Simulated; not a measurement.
# TiMn2: the cost of one run

Computed with an electronic-structure code (DFT PBE, scalar-relativistic, plane waves, PAW, unless a step's input says otherwise).

2 further runs of the same task are left out: 1 that didn't finish, 1 set aside as unsound or not needed.

## (1) The structure to begin with

The structure is orthorhombic, space group Immm (No. 71). Conventional cell: a = 3.779 Å, b = 4.193 Å, c = 6.203 Å, α = 90.00°, β = 90.00°, γ = 90.00°. Around Ti (site symmetry mmm) lie 4 Mn at 2.17 Å. Mn (site symmetry mm2) has 1 Mn at 2.12 Å and 2 Ti at 2.17 Å as nearest neighbours.

As a file:

```
CELL_PARAMETERS angstrom
-1.88937 2.09651 3.10143
1.88937 -2.09651 3.10143
1.88937 2.09651 -3.10143
ATOMIC_POSITIONS crystal
Ti 0.50000 0.50000 0.00000
Mn 0.67081 0.17081 0.50000
Mn 0.32919 0.82919 0.50000
```

A structure generator made this guess: random cell by space group and Wyckoff sites (Immm, No. 71). The dimensions are guesses.

## (2) The guess as it stands, on a coarse mesh

The input, input.yaml:

```yaml
crystal:
  lattice:
    - [-1.88937406, 2.09650626, 3.10142976]
    - [1.88937406, -2.09650626, 3.10142976]
    - [1.88937406, 2.09650626, -3.10142976]
  atoms:
    - { symbol: Ti, position: [0.5, 0.5, 0.0] }
    - { symbol: Mn, position: [0.67081341, 0.17081341, 0.5], spin: -4.0 }
    - { symbol: Mn, position: [0.32918659, 0.82918659, 0.5], spin: -4.0 }
basis:
  ecutwfc: 420
kpoints:
  mp_grid: { grid: [6, 6, 6] }
hamiltonian:
  xc: pbe
scf:
  occupations: { method: gaussian, width: 0.1 }
  lower_state_search: "off"
output:
  forces: true
  stress: true
  eigenvalues: true
  populations: true
magnetization:
  spin_polarized: true
```

On the command line:

```console
$ dft run input.yaml --threads 4 --pin off --max-ram 8192MiB --backend cpu --events-out ev --progress --plain --runs-dir out
```

**Question.** How long does this run take on 4 threads of Arm Neoverse V1, shared host, and how much memory does it need?

About 3.8 s, with a peak of 0.43 GiB.
